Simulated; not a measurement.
# CH7B2FSi: single point in a Gaussian basis

A script is to give a single point in a Gaussian basis; the system is CH7B2FSi. SMILES: B[SiH](C)BF.

All numbers are computed with an electronic-structure code through its Python package. Level of theory: MP2/def2-SVPD.

## (1) Starting point

Bond lengths: B1–Si2 1.889 Å, Si2–C3 1.851 Å, Si2–B4 2.011 Å, B4–F5 1.383 Å, B1–H6 1.179 Å, B1–H7 1.213 Å, Si2–H8 1.460 Å, C3–H9 1.176 Å, C3–H10 1.117 Å, C3–H11 1.093 Å, B4–H12 1.175 Å. Angles (14 of 18 angles, heavy atoms first): B1–Si2–C3 107.9°, B1–Si2–B4 110.1°, C3–Si2–B4 109.7°, Si2–B4–F5 119.2°, B1–Si2–H8 111.9°, C3–Si2–H8 109.5°, B4–Si2–H8 107.7°, Si2–B1–H6 124.3°, Si2–B1–H7 119.6°, Si2–C3–H9 108.9°, Si2–C3–H10 110.3°, Si2–C3–H11 111.8°, Si2–B4–H12 116.6°, F5–B4–H12 124.1°.

The script holds or builds the structure itself.

## (2) Script

The input, ch7b2fsi_energy.py:

```python
'''Single point of CH7B2FSi.'''

import dft
from ase import Atoms

atoms = Atoms(['B', 'Si', 'C', 'B', 'F', 'H', 'H', 'H', 'H', 'H', 'H', 'H'], positions=[
    (-1.5667, 0.8553, 0.5127),
    (-0.2025, 0.03, -0.5011),
    (0.208, -1.5851, 0.3046),
    (1.4316, 1.2009, -0.5448),
    (2.6108, 0.7335, 0.0051),
    (-1.4451, 1.2037, 1.6322),
    (-2.6195, 1.1416, -0.0185),
    (-0.6167, -0.2046, -1.881),
    (0.5882, -1.3798, 1.3983),
    (1.0535, -2.081, -0.2309),
    (-0.6622, -2.2443, 0.3602),
    (1.2975, 2.2748, -1.0029),
])
mol = dft.Crystal.molecule_from_ase(atoms)

model = (
    mol.calculation()
    .basis(gaussian='def2-SVPD')
    .correlation('MP2')
    .accuracy('high')
)
trace = []
result = model.session().plan().execute(on_event=trace.append)
summary = result.report
for event in trace:
    if event['event'] == 'mean_field_evaluation' and event['data']['evaluation'] <= 25:
        print('pass {evaluation:3d}  E = {energy_ev:.6f} eV  gradient {gradient_ev:.1e}'.format(**event['data']))

print('reference energy %16.6f eV' % summary['reference_energy_ev'])
print('total energy     %16.6f eV' % summary['free_energy_ev'])
print('occupied orbitals outside the frozen core (up, down):', summary['n_occupied'], ' frozen:', summary['n_frozen'], ' virtual:', summary['n_virtual'])

print('correlation energy', round(summary['free_energy_ev'] - summary['reference_energy_ev'], 5), 'eV')
cluster = summary['correlation'].get('coupled_cluster')
if cluster:
    print('cycles', cluster['cycles'], ' T1 diagnostic', round(cluster['t1_diagnostic'], 4), ' largest double', round(cluster['largest_double'], 4))
```

## (3) Launch

Run with:

```bash
$ python ch7b2fsi_energy.py
```

Log:

```text
pass   1  E = -13043.139237 eV  gradient 3.2e+01
pass   2  E = -13043.196245 eV  gradient 3.2e+01
pass   3  E = -13045.580855 eV  gradient 1.7e+01
pass   4  E = -13046.136971 eV  gradient 4.0e+00
pass   5  E = -13046.203249 eV  gradient 9.3e-01
pass   6  E = -13046.207724 eV  gradient 3.0e-01
pass   7  E = -13046.210093 eV  gradient 3.3e-01
pass   8  E = -13046.210942 eV  gradient 7.9e-02
pass   9  E = -13046.211010 eV  gradient 5.9e-05
pass  10  E = -13046.211010 eV  gradient 1.3e-03
pass  11  E = -13046.211010 eV  gradient 2.8e-08
pass  12  E = -13046.211010 eV  gradient 1.1e-05
pass  13  E = -13046.211010 eV  gradient 1.2e-08
pass  14  E = -13046.211010 eV  gradient 9.8e-08
reference energy    -13046.211010 eV
total energy        -13063.042344 eV
occupied orbitals outside the frozen core (up, down): [14, 14]  frozen: 9  virtual: [140, 140]
correlation energy -16.83133 eV
```

It took 17 s on 1 thread of Arm Neoverse V1, shared host; peak memory 0.8 GiB.

## (4) The run's own record

The report of the run holds:

```
                              item         value
                 SCF cycles in all            14
orbitals (without the frozen core)           154
                 total energy (eV)  -13063.04234
```

## (5) The command-line twin

The engine's input of that run, saved to a file, gives the whole log.

The input, input.yaml:

```yaml
crystal:
  periodic: [false, false, false]
  atoms:
    - { symbol: B, position_ang: [-1.5667, 0.8553, 0.5127] }
    - { symbol: Si, position_ang: [-0.2025, 0.03, -0.5011] }
    - { symbol: C, position_ang: [0.208, -1.5851, 0.3046] }
    - { symbol: B, position_ang: [1.4316, 1.2009, -0.5448] }
    - { symbol: F, position_ang: [2.6108, 0.7335, 0.0051] }
    - { symbol: H, position_ang: [-1.4451, 1.2037, 1.6322] }
    - { symbol: H, position_ang: [-2.6195, 1.1416, -0.0185] }
    - { symbol: H, position_ang: [-0.6167, -0.2046, -1.881] }
    - { symbol: H, position_ang: [0.5882, -1.3798, 1.3983] }
    - { symbol: H, position_ang: [1.0535, -2.081, -0.2309] }
    - { symbol: H, position_ang: [-0.6622, -2.2443, 0.3602] }
    - { symbol: H, position_ang: [1.2975, 2.2748, -1.0029] }
accuracy: high
basis:
  gaussian: { orbitals: def2-SVPD }
correlation:
  method: mp2
```

Run with:

```bash
$ dft run input.yaml --threads 1 --pin off --max-ram 4096MiB --backend cpu --events-out ev --progress --plain --runs-dir out
```

Log:

```text
Warning: RAYON_NUM_THREADS=1 ignored (pool sized by the plan → 1); use --threads N
Engine: dft, aarch64-unknown-linux-gnu
Functional definition: HF
  exchange = exact_x
  correlation = 0
3284 factors; integrals over basis functions are off by at most 3.5e-9 eV
mean field evaluation 1: about -13043.1392 eV, gradient 3.2e1 eV
mean field evaluation 2: about -13043.1962 eV, gradient 3.2e1 eV
mean field evaluation 4: about -13046.1370 eV, gradient 4.0e0 eV
mean field evaluation 8: about -13046.2109 eV, gradient 7.9e-2 eV
mean field -13046.21101047 eV, -479.4394115953 hartree, gradient 9.8e-8 eV, S^2 0.000000; 0 other end points of the search recorded, 0 dependent functions left out
9 core orbitals not correlated: weight in the atoms' cores, before any rotation towards them, 1.000 or more for the frozen orbitals, at most 0.000 for the correlated occupied ones
reference -13046.21101047 eV, -479.4394115953 hartree; 14, 14 occupied and 140, 140 virtual orbitals, 3284 factors
second order -16.83133313 eV of doubles, -0.00000000 eV of singles
Total energy: -13063.04234360 eV, -480.0579516793 hartree
```

It took 17 s on 1 thread of Arm Neoverse V1, shared host; peak memory 0.72 GiB.

Script and command line differ by 0.000 meV in the energy.

## (6) What came out

```
    quantity           value
total energy  -13063.0423 eV
```

The run converged in 14 cycles with 154 orbitals. Reading the output:
- The geometry is a force-field or estimated start, not a minimum of this method, and the basis set is short of its limit.
- Inner cores stay frozen, so this is valence correlation.
